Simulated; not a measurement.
**BH5OSi2: molecular dynamics**

The plan is to follow the molecule's vibrations and see whether its bonds hold. The start is relaxed first. Runs: 400 steps of 0.5 fs under a Langevin thermostat at 50 K; 400 steps of 1 fs under a Nosé-Hoover thermostat at 300 K. SMILES of the start: O[SiH2]B=[SiH2].

All numbers below are computed with an electronic-structure code (RKS PBE-D4/6-31G*).

## (1) The starting structure

Bond lengths: O1–Si2 1.651 Å, Si2–B3 1.930 Å, B3–Si4 1.824 Å, O1–H5 0.952 Å, Si2–H6 1.487 Å, Si2–H7 1.472 Å, Si4–H8 1.468 Å, Si4–H9 1.469 Å. Angles: O1–Si2–B3 113.7°, O1–Si2–H6 108.4°, O1–Si2–H7 96.2°, B3–Si2–H6 109.5°, B3–Si2–H7 121.5°, H6–Si2–H7 106.2°, Si2–O1–H5 120.9°, Si2–B3–Si4 172.2°, B3–Si4–H8 127.7°, B3–Si4–H9 126.6°, H8–Si4–H9 105.5°.

As a file:

```xyz
9

O     0.0808    2.3982   -0.4689
Si    0.3186    1.2079    0.6502
B    -0.0818   -0.5641   -0.0028
Si   -0.5528   -2.2816   -0.3951
H     0.5056    2.3609   -1.3199
H     1.7346    1.2634    1.0996
H    -0.4776    1.8324    1.7195
H     0.2430   -3.4984   -0.1923
H    -1.7703   -2.7188   -1.0903
```

## (2) Preparing the start

The input, input.yaml:

```yaml
crystal:
  periodic: [false, false, false]
  atoms:
    - { symbol: O, position_ang: [0.08075, 2.39823, -0.46889] }
    - { symbol: Si, position_ang: [0.31858, 1.20787, 0.65019] }
    - { symbol: B, position_ang: [-0.08181, -0.56407, -0.00278] }
    - { symbol: Si, position_ang: [-0.55279, -2.28158, -0.3951] }
    - { symbol: H, position_ang: [0.50558, 2.36094, -1.31989] }
    - { symbol: H, position_ang: [1.73462, 1.26344, 1.09962] }
    - { symbol: H, position_ang: [-0.47762, 1.83244, 1.71949] }
    - { symbol: H, position_ang: [0.24299, -3.49844, -0.19231] }
    - { symbol: H, position_ang: [-1.7703, -2.71883, -1.09032] }
basis:
  gaussian: { orbitals: "6-31G*" }
hamiltonian:
  xc: pbe
  dispersion: d4
relax:
  f_tol: 0.02
  max_steps: 40
```

On the command line:

```
$ dft run input.yaml --threads 2 --pin off --max-ram 3072MiB --backend cpu --events-out ev --progress --plain --runs-dir out
```

Standard output (excerpt; [...] marks lines left out):

```text
Warning: RAYON_NUM_THREADS=2 ignored (pool sized by the plan → 2); use --threads N
[...]
Functional definition: PBE
[...]
908 factors; their error is unknown
[...]
mean field -18544.70108955 eV, -681.5051949910 hartree, gradient 5.3e-5 eV, S^2 0.000000; 1 other end points of the search recorded, 0 dependent functions left out
[...]
reference -18544.70113061 eV, -681.5051965000 hartree; 23, 23 occupied and 55, 55 virtual orbitals, 908 factors
relax step   1: F+E_penalty+E_count = -18544.89545287 eV  Δ(F+E_penalty+E_count) = +0.000e0 eV  max|allowed force component| = 9.915e-1 eV/Å  Δτ_max = 0.0000 Å  (39 SCF iters, accepted)
[...]
relax step   3: F+E_penalty+E_count = -18545.15318046 eV  Δ(F+E_penalty+E_count) = -2.997e-2 eV  max|allowed force component| = 2.806e-1 eV/Å  Δτ_max = 0.1007 Å  (29 SCF iters, accepted)
[...]
relax step   5: F+E_penalty+E_count = -18545.17509098 eV  Δ(F+E_penalty+E_count) = -6.350e-3 eV  max|allowed force component| = 3.906e-1 eV/Å  Δτ_max = 0.1291 Å  (28 SCF iters, accepted)
[...]
relax step   7: F+E_penalty+E_count = -18545.18337468 eV  Δ(F+E_penalty+E_count) = -8.062e-4 eV  max|allowed force component| = 2.524e-2 eV/Å  Δτ_max = 0.0137 Å  (30 SCF iters, accepted)
[...]
relax step   8: F+E_penalty+E_count = -18545.18350951 eV  Δ(F+E_penalty+E_count) = -1.348e-4 eV  max|allowed force component| = 2.993e-2 eV/Å  Δτ_max = 0.0225 Å  (30 SCF iters, accepted)
[...]
relax step   9: F+E_penalty+E_count = -18545.18386677 eV  Δ(F+E_penalty+E_count) = -3.573e-4 eV  max|allowed force component| = 1.640e-2 eV/Å  Δτ_max = 0.0105 Å  (30 SCF iters, accepted)
908 factors; their error is unknown
[...]
mean field -18544.99095609 eV, -681.5158473899 hartree, gradient 1.6e-5 eV, S^2 0.000000; 1 other end points of the search recorded, 0 dependent functions left out
[...]
reference -18544.99099758 eV, -681.5158489145 hartree; 23, 23 occupied and 55, 55 virtual orbitals, 908 factors
Total energy: -18545.18390826 eV, -681.5229382513 hartree
Atom 0 at     0.255076     2.503750    -0.541772 Å, force     0.001946    -0.009478    -0.003080 eV/Å
Atom 1 at     0.262006     1.292509     0.629380 Å, force    -0.007036     0.009321    -0.016404 eV/Å
Atom 2 at    -0.234250    -0.523601     0.062160 Å, force     0.002411     0.005686     0.014988 eV/Å
Atom 3 at    -0.550433    -2.279150    -0.428306 Å, force    -0.009264     0.004532    -0.011083 eV/Å
Atom 4 at     0.621937     2.216650    -1.400381 Å, force    -0.001684     0.001250     0.008593 eV/Å
Atom 5 at     1.637315     1.025416     1.209843 Å, force     0.011364    -0.002302     0.001513 eV/Å
Atom 6 at    -0.611814     1.835597     1.716271 Å, force    -0.003541    -0.002309     0.002738 eV/Å
Atom 7 at     0.539503    -3.300184    -0.475908 Å, force     0.005366    -0.003804     0.002997 eV/Å
Atom 8 at    -1.919340    -2.770987    -0.771277 Å, force     0.000439    -0.002896    -0.000262 eV/Å
Dipole moment:     0.093262    -0.231439    -0.203758 e Å
```

Run time: 22 s. Hardware: 2 threads of Arm Neoverse N1, shared host; peak memory 0.12 GiB.

The steps of the relaxation:

```
step  energy from step 1 (eV)  largest force component (eV/Å)
   1                   0.0000                          0.9915
   2                  -0.2278                          0.5419
   3                  -0.2577                          0.2806
   4                  -0.2733                          0.2883
   5                  -0.2796                          0.3906
   6                  -0.2871                          0.0421
   7                  -0.2879                          0.0252
   8                  -0.2881                          0.0299
   9                  -0.2884                          0.0164
```

Step 1 is the start.

After: Bond lengths: O1–Si2 1.685 Å, Si2–B3 1.966 Å, B3–Si4 1.850 Å, O1–H5 0.977 Å, Si2–H6 1.516 Å, Si2–H7 1.497 Å, Si4–H8 1.494 Å, Si4–H9 1.494 Å. Angles: O1–Si2–B3 117.5°, O1–Si2–H6 113.4°, O1–Si2–H7 104.0°, B3–Si2–H6 100.2°, B3–Si2–H7 113.4°, H6–Si2–H7 108.4°, Si2–O1–H5 113.5°, Si2–B3–Si4 174.9°, B3–Si4–H8 122.2°, B3–Si4–H9 122.0°, H8–Si4–H9 115.8°.

## (3) Run 1

400 steps of 0.5 fs under a Langevin thermostat at 50 K, from the relaxed start.

The input, input.yaml:

```yaml
crystal:
  periodic: [false, false, false]
  atoms:
    - { symbol: O, position_ang: [0.255076, 2.50375, -0.541772] }
    - { symbol: Si, position_ang: [0.262006, 1.292509, 0.62938] }
    - { symbol: B, position_ang: [-0.23425, -0.523601, 0.06216] }
    - { symbol: Si, position_ang: [-0.550433, -2.27915, -0.428306] }
    - { symbol: H, position_ang: [0.621937, 2.21665, -1.400381] }
    - { symbol: H, position_ang: [1.637315, 1.025416, 1.209843] }
    - { symbol: H, position_ang: [-0.611814, 1.835597, 1.716271] }
    - { symbol: H, position_ang: [0.539503, -3.300184, -0.475908] }
    - { symbol: H, position_ang: [-1.91934, -2.770987, -0.771277] }
basis:
  gaussian: { orbitals: "6-31G*" }
hamiltonian:
  xc: pbe
  dispersion: d4
md:
  timestep: 0.5
  n_steps: 400
  ensemble: nvt_langevin
  temperature: 50.0
  initial_velocities: maxwell_boltzmann
  seed: 573670
  friction: 0.05
```

On the command line:

```
$ dft run input.yaml --threads 2 --pin off --max-ram 3072MiB --backend cpu --events-out ev --progress --plain --runs-dir out
```

Standard output (excerpt; [...] marks lines left out):

```text
Warning: RAYON_NUM_THREADS=2 ignored (pool sized by the plan → 2); use --threads N
[...]
[... 1 set-up line as earlier in the session ...]
[...]
908 factors; their error is unknown
[...]
mean field -18544.99098529 eV, -681.5158484631 hartree, gradient 3.3e-5 eV, S^2 0.000000; 0 other end points of the search recorded, 0 dependent functions left out
[...]
reference -18544.99102746 eV, -681.5158500126 hartree; 23, 23 occupied and 55, 55 virtual orbitals, 908 factors
md step     0: t =     0.00 fs  T =    44.4 K  F+E_penalty+E_count = -18545.18389596 eV  E_kin = 0.051704 eV  (29 SCF iters)
[...]
md step    25: t =    12.50 fs  T =    29.6 K  F+E_penalty+E_count = -18545.15714122 eV  E_kin = 0.034433 eV  (24 SCF iters)
[...]
md step    50: t =    25.00 fs  T =    29.4 K  F+E_penalty+E_count = -18545.13505814 eV  E_kin = 0.034254 eV  (23 SCF iters)
[...]
md step    75: t =    37.50 fs  T =    51.9 K  F+E_penalty+E_count = -18545.16295373 eV  E_kin = 0.060353 eV  (32 SCF iters)
[...]
md step    99: t =    49.50 fs  T =    43.8 K  F+E_penalty+E_count = -18545.14000270 eV  E_kin = 0.050899 eV  (31 SCF iters)
md step   100: t =    50.00 fs  T =    45.8 K  F+E_penalty+E_count = -18545.14300555 eV  E_kin = 0.053268 eV  (32 SCF iters)
```

## (4) The output, continued: dynamics from the start

Output, continued (excerpt; [...] marks lines left out):

```text
md step   101: t =    50.50 fs  T =    47.3 K  F+E_penalty+E_count = -18545.14554208 eV  E_kin = 0.055040 eV  (31 SCF iters)
[...]
md step   133: t =    66.50 fs  T =    45.8 K  F+E_penalty+E_count = -18545.16120728 eV  E_kin = 0.053266 eV  (32 SCF iters)
[...]
md step   165: t =    82.50 fs  T =    36.7 K  F+E_penalty+E_count = -18545.14320979 eV  E_kin = 0.042712 eV  (31 SCF iters)
[...]
md step   197: t =    98.50 fs  T =    30.9 K  F+E_penalty+E_count = -18545.14911255 eV  E_kin = 0.035941 eV  (24 SCF iters)
[...]
md step   228: t =   114.00 fs  T =    32.3 K  F+E_penalty+E_count = -18545.14997370 eV  E_kin = 0.037603 eV  (31 SCF iters)
md step   229: t =   114.50 fs  T =    24.2 K  F+E_penalty+E_count = -18545.14742549 eV  E_kin = 0.028169 eV  (21 SCF iters)
```

## (5) The output, continued: dynamics from the start

The log, continued (excerpt; [...] marks lines left out):

```text
md step   230: t =   115.00 fs  T =    25.9 K  F+E_penalty+E_count = -18545.14714396 eV  E_kin = 0.030111 eV  (23 SCF iters)
[...]
md step   256: t =   128.00 fs  T =    44.8 K  F+E_penalty+E_count = -18545.15343171 eV  E_kin = 0.052142 eV  (32 SCF iters)
[...]
md step   282: t =   141.00 fs  T =    32.6 K  F+E_penalty+E_count = -18545.16204696 eV  E_kin = 0.037969 eV  (31 SCF iters)
[...]
md step   308: t =   154.00 fs  T =    44.0 K  F+E_penalty+E_count = -18545.16364254 eV  E_kin = 0.051204 eV  (25 SCF iters)
[...]
md step   399: t =   199.50 fs  T =    32.3 K  F+E_penalty+E_count = -18545.12003437 eV  E_kin = 0.037619 eV  (25 SCF iters)
[...]
md step   400: t =   200.00 fs  T =    31.4 K  F+E_penalty+E_count = -18545.12073211 eV  E_kin = 0.036481 eV  (50 SCF iters)
Total energy: -18545.12077423 eV, -681.5206181187 hartree
Atom 0 at     0.097973     2.676523    -0.441993 Å, force    -0.424371     0.184560     0.521779 eV/Å
Atom 1 at     0.137626     1.447415     0.705133 Å, force    -0.197627    -0.427097     0.148749 eV/Å
Atom 2 at    -0.214892    -0.435262     0.121827 Å, force     0.093832     0.675784     0.190350 eV/Å
Atom 3 at    -0.426460    -2.168174    -0.455565 Å, force    -0.346815    -0.194116    -0.087881 eV/Å
Atom 4 at     0.628205     2.578051    -1.242425 Å, force     0.299276    -0.213320    -0.319399 eV/Å
Atom 5 at     1.457392     1.410123     1.463635 Å, force    -0.180515    -0.019963    -0.108883 eV/Å
Atom 6 at    -0.988706     1.740483     1.694376 Å, force     0.337833     0.099370    -0.328955 eV/Å
Atom 7 at     0.805069    -2.984101    -0.449608 Å, force     0.286172    -0.263857    -0.044811 eV/Å
Atom 8 at    -1.711776    -2.940006    -0.583091 Å, force     0.132215     0.158639     0.029051 eV/Å
Dipole moment:     0.167264    -0.125311    -0.200871 e Å
```

Wall time 13 min (2 threads of Arm Neoverse N1, shared host); peak memory 0.12 GiB.

## (6) What the atoms did

One step in 16; energies are changes from step 0:

```csv
time (fs),T (K),potential energy change (meV/atom)
0.0,44,0.0
8.0,26,1.6
16.0,40,3.7
24.0,36,4.4
32.0,53,3.8
40.0,48,3.0
48.0,45,5.6
56.0,52,3.9
64.0,62,2.5
72.0,37,3.6
80.0,24,4.5
88.0,46,4.5
96.0,49,3.0
104.0,69,3.2
112.0,43,2.5
120.0,46,3.2
128.0,45,3.4
136.0,35,3.1
144.0,38,2.1
152.0,32,1.9
160.0,52,3.1
168.0,66,2.1
176.0,37,4.0
184.0,63,4.8
192.0,40,5.1
200.0,31,7.0
```

time (fs), T (K) and a bar:
```
      0.0         44 ############
      8.5         25 ####
     17.5         36 ########
     26.0         36 ########
     35.0         37 #########
     43.5         46 #############
     52.0         53 ###############
     61.0         87 ##############################
     69.5         51 ###############
     78.5         17 
     87.0         41 ##########
     95.5         52 ###############
    104.5         67 #####################
    113.0         43 ###########
    121.5         44 ############
    130.5         32 #######
    139.0         25 ####
    148.0         27 ####
    156.5         48 #############
    165.0         54 ################
    174.0         59 ##################
    182.5         64 ####################
    191.5         43 ###########
    200.0         31 ######
```

## (7) Snapshots as a file

Positions (Å) and forces (eV/Å):

```xyz
9
time_fs=25.0 T=29 dE=0.0488
O     0.228    2.456   -0.564    0.246    0.350   -1.124
Si    0.231    1.311    0.650   -0.031   -0.358   -0.253
B    -0.212   -0.503    0.042   -0.300   -0.089    0.094
Si   -0.533   -2.272   -0.401    0.209    0.084    0.071
H     0.570    2.186   -1.463   -0.356    0.107    1.097
H     1.594    1.045    1.207    0.313   -0.001    0.211
H    -0.642    1.865    1.731   -0.015    0.011   -0.034
H     0.630   -3.202   -0.468    0.018   -0.112   -0.021
H    -1.853   -2.836   -0.796   -0.083    0.009   -0.041
9
time_fs=50.0 T=46 dE=0.0409
O     0.213    2.479   -0.553    0.061   -0.023    0.183
Si    0.231    1.319    0.675    0.141    0.091    0.300
B    -0.240   -0.493    0.089    0.157   -0.139   -0.021
Si   -0.511   -2.250   -0.424    0.561    0.062    0.085
H     0.479    2.122   -1.421    0.038   -0.033   -0.008
H     1.560    1.169    1.439   -0.255   -0.004   -0.405
H    -0.724    1.810    1.719   -0.102    0.094   -0.046
H     0.661   -3.191   -0.549   -0.174    0.129    0.036
H    -1.804   -2.772   -0.883   -0.427   -0.177   -0.124
9
time_fs=75.0 T=34 dE=0.0256
O     0.178    2.525   -0.522   -0.093   -0.114    0.479
Si    0.221    1.372    0.724    0.177    0.106   -0.268
B    -0.226   -0.457    0.102   -0.051   -0.178    0.088
Si   -0.544   -2.206   -0.465   -0.134    0.402    0.101
H     0.445    2.106   -1.357    0.078   -0.022   -0.328
H     1.614    1.200    1.314   -0.108   -0.079   -0.047
H    -0.643    1.929    1.812   -0.077   -0.050   -0.026
H     0.546   -3.221   -0.502    0.016   -0.077   -0.029
H    -1.925   -2.649   -0.869    0.192    0.012    0.030
9
time_fs=100.0 T=33 dE=0.0382
O     0.159    2.515   -0.522   -0.068    0.421    0.263
Si    0.190    1.378    0.709   -0.597   -0.308   -0.250
B    -0.215   -0.465    0.123   -0.109   -0.169   -0.019
Si   -0.541   -2.192   -0.491   -0.459    0.321    0.013
H     0.510    2.228   -1.377    0.150   -0.200   -0.250
H     1.482    1.182    1.402    0.612    0.037    0.177
H    -0.773    1.900    1.728   -0.052    0.005   -0.004
H     0.526   -3.214   -0.608    0.122   -0.181   -0.008
H    -1.956   -2.621   -0.844    0.400    0.075    0.078
9
time_fs=125.0 T=30 dE=0.0392
O     0.135    2.569   -0.535    0.117   -0.361    0.191
Si    0.149    1.385    0.693    0.061    0.178   -0.212
B    -0.215   -0.461    0.127    0.084    0.230    0.066
Si   -0.504   -2.171   -0.481    0.549   -0.436   -0.083
H     0.570    2.262   -1.363   -0.152    0.069    0.300
H     1.524    1.209    1.347   -0.262    0.124   -0.061
H    -0.874    1.836    1.712    0.255    0.032   -0.186
H     0.534   -3.261   -0.638   -0.160    0.305    0.087
H    -1.875   -2.610   -0.773   -0.494   -0.141   -0.103
9
time_fs=150.0 T=31 dE=0.0161
O     0.139    2.594   -0.516   -0.207    0.086    0.056
Si    0.149    1.406    0.674    0.272    0.048    0.100
B    -0.241   -0.437    0.127    0.002   -0.075   -0.067
Si   -0.491   -2.174   -0.461   -0.072   -0.013   -0.041
H     0.396    2.249   -1.388    0.051   -0.024   -0.166
H     1.537    1.285    1.270   -0.035   -0.124    0.060
H    -0.774    1.867    1.753   -0.076    0.088    0.012
H     0.654   -3.138   -0.573   -0.133    0.026    0.002
H    -1.871   -2.677   -0.786    0.198   -0.012    0.044
9
time_fs=175.0 T=46 dE=0.0326
O     0.119    2.662   -0.472    0.292   -0.348   -0.444
Si    0.142    1.449    0.697   -0.160   -0.263    0.164
B    -0.259   -0.411    0.116    0.072    0.057    0.002
Si   -0.447   -2.174   -0.453    0.052   -0.027    0.016
H     0.488    2.301   -1.311   -0.107    0.317    0.148
H     1.487    1.273    1.397   -0.167    0.070   -0.113
H    -0.890    1.930    1.666    0.039   -0.071    0.176
H     0.750   -3.086   -0.525   -0.131    0.132    0.032
H    -1.765   -2.859   -0.686    0.110    0.131    0.019
9
time_fs=200.0 T=31 dE=0.0632
O     0.098    2.676   -0.442   -0.424    0.185    0.522
Si    0.138    1.447    0.705   -0.198   -0.427    0.149
B    -0.215   -0.435    0.122    0.094    0.676    0.190
Si   -0.426   -2.168   -0.456   -0.347   -0.194   -0.088
H     0.628    2.578   -1.242    0.299   -0.213   -0.319
H     1.457    1.410    1.464   -0.180   -0.020   -0.109
H    -0.989    1.740    1.694    0.338    0.099   -0.329
H     0.805   -2.984   -0.450    0.286   -0.264   -0.045
H    -1.712   -2.940   -0.583    0.132    0.159    0.029
```

On run 1: Against a set 50 K the second half averages 44 K with a spread of 12 K. No bond forms or breaks.

## (8) Run 2

400 steps of 1 fs under a Nosé-Hoover thermostat at 300 K, starting from the last frame of an earlier run, with new velocities.

The input, input.yaml:

```yaml
crystal:
  periodic: [false, false, false]
  atoms:
    - { symbol: O, position_ang: [0.097973, 2.676523, -0.441993] }
    - { symbol: Si, position_ang: [0.137626, 1.447415, 0.705133] }
    - { symbol: B, position_ang: [-0.214892, -0.435262, 0.121827] }
    - { symbol: Si, position_ang: [-0.42646, -2.168174, -0.455565] }
    - { symbol: H, position_ang: [0.628205, 2.578051, -1.242425] }
    - { symbol: H, position_ang: [1.457392, 1.410123, 1.463635] }
    - { symbol: H, position_ang: [-0.988706, 1.740483, 1.694376] }
    - { symbol: H, position_ang: [0.805069, -2.984101, -0.449608] }
    - { symbol: H, position_ang: [-1.711776, -2.940006, -0.583091] }
basis:
  gaussian: { orbitals: "6-31G*" }
hamiltonian:
  xc: pbe
  dispersion: d4
md:
  timestep: 1.0
  n_steps: 400
  ensemble: nvt_nose_hoover
  temperature: 300.0
  initial_velocities: maxwell_boltzmann
  seed: 659100
  nose_hoover: { tau: 100.0, chain_length: 1 }
```

On the command line:

```
$ dft run input.yaml --threads 2 --pin off --max-ram 3072MiB --backend cpu --events-out ev --progress --plain --runs-dir out
```

Standard output (excerpt; [...] marks lines left out):

```text
Warning: RAYON_NUM_THREADS=2 ignored (pool sized by the plan → 2); use --threads N
[...]
[... 1 set-up line as earlier in the session ...]
[...]
908 factors; their error is unknown
[...]
mean field -18544.92892622 eV, -681.5135678345 hartree, gradient 2.3e-5 eV, S^2 0.000000; 1 other end points of the search recorded, 0 dependent functions left out
[...]
reference -18544.92896807 eV, -681.5135693724 hartree; 23, 23 occupied and 55, 55 virtual orbitals, 908 factors
md step     0: t =     0.00 fs  T =   300.0 K  F+E_penalty+E_count = -18545.12072637 eV  E_kin = 0.271446 eV  conserved = -18544.84928037 eV  (49 SCF iters)
[...]
md step    17: t =    17.00 fs  T =   202.2 K  F+E_penalty+E_count = -18545.02718686 eV  E_kin = 0.182990 eV  conserved = -18544.84540856 eV  (31 SCF iters, 3 dispersion substeps)
[...]
md step    34: t =    34.00 fs  T =   110.9 K  F+E_penalty+E_count = -18544.93619847 eV  E_kin = 0.100344 eV  conserved = -18544.84255700 eV  (31 SCF iters, 3 dispersion substeps)
[...]
md step    51: t =    51.00 fs  T =   191.1 K  F+E_penalty+E_count = -18545.00165037 eV  E_kin = 0.172956 eV  conserved = -18544.84572385 eV  (31 SCF iters, 3 dispersion substeps)
[...]
md step    68: t =    68.00 fs  T =   272.1 K  F+E_penalty+E_count = -18545.06501590 eV  E_kin = 0.246214 eV  conserved = -18544.84934811 eV  (30 SCF iters, 3 dispersion substeps)
md step    69: t =    69.00 fs  T =   220.2 K  F+E_penalty+E_count = -18545.01312031 eV  E_kin = 0.199224 eV  conserved = -18544.84551522 eV  (31 SCF iters, 3 dispersion substeps)
md step    70: t =    70.00 fs  T =   173.4 K  F+E_penalty+E_count = -18544.96745227 eV  E_kin = 0.156892 eV  conserved = -18544.84304568 eV  (31 SCF iters, 3 dispersion substeps)
```

## (9) The log goes on: dynamics from the last frame of an earlier run

Output, continued (excerpt; [...] marks lines left out):

```text
md step    71: t =    71.00 fs  T =   163.8 K  F+E_penalty+E_count = -18544.96131712 eV  E_kin = 0.148211 eV  conserved = -18544.84634697 eV  (30 SCF iters, 3 dispersion substeps)
[...]
md step    93: t =    93.00 fs  T =   200.2 K  F+E_penalty+E_count = -18544.96943736 eV  E_kin = 0.181131 eV  conserved = -18544.84481330 eV  (30 SCF iters, 3 dispersion substeps)
[...]
md step   115: t =   115.00 fs  T =   261.4 K  F+E_penalty+E_count = -18544.99521629 eV  E_kin = 0.236558 eV  conserved = -18544.84444746 eV  (30 SCF iters, 3 dispersion substeps)
[...]
md step   137: t =   137.00 fs  T =   239.3 K  F+E_penalty+E_count = -18544.93462689 eV  E_kin = 0.216486 eV  conserved = -18544.84333707 eV  (31 SCF iters, 3 dispersion substeps)
[...]
md step   159: t =   159.00 fs  T =   357.2 K  F+E_penalty+E_count = -18544.98933824 eV  E_kin = 0.323160 eV  conserved = -18544.84178559 eV  (30 SCF iters, 3 dispersion substeps)
md step   160: t =   160.00 fs  T =   382.4 K  F+E_penalty+E_count = -18545.01337321 eV  E_kin = 0.345978 eV  conserved = -18544.84593434 eV  (31 SCF iters, 3 dispersion substeps)
md step   161: t =   161.00 fs  T =   387.7 K  F+E_penalty+E_count = -18545.01636015 eV  E_kin = 0.350831 eV  conserved = -18544.84710199 eV  (29 SCF iters, 3 dispersion substeps)
```

[end of part 1 of 2]
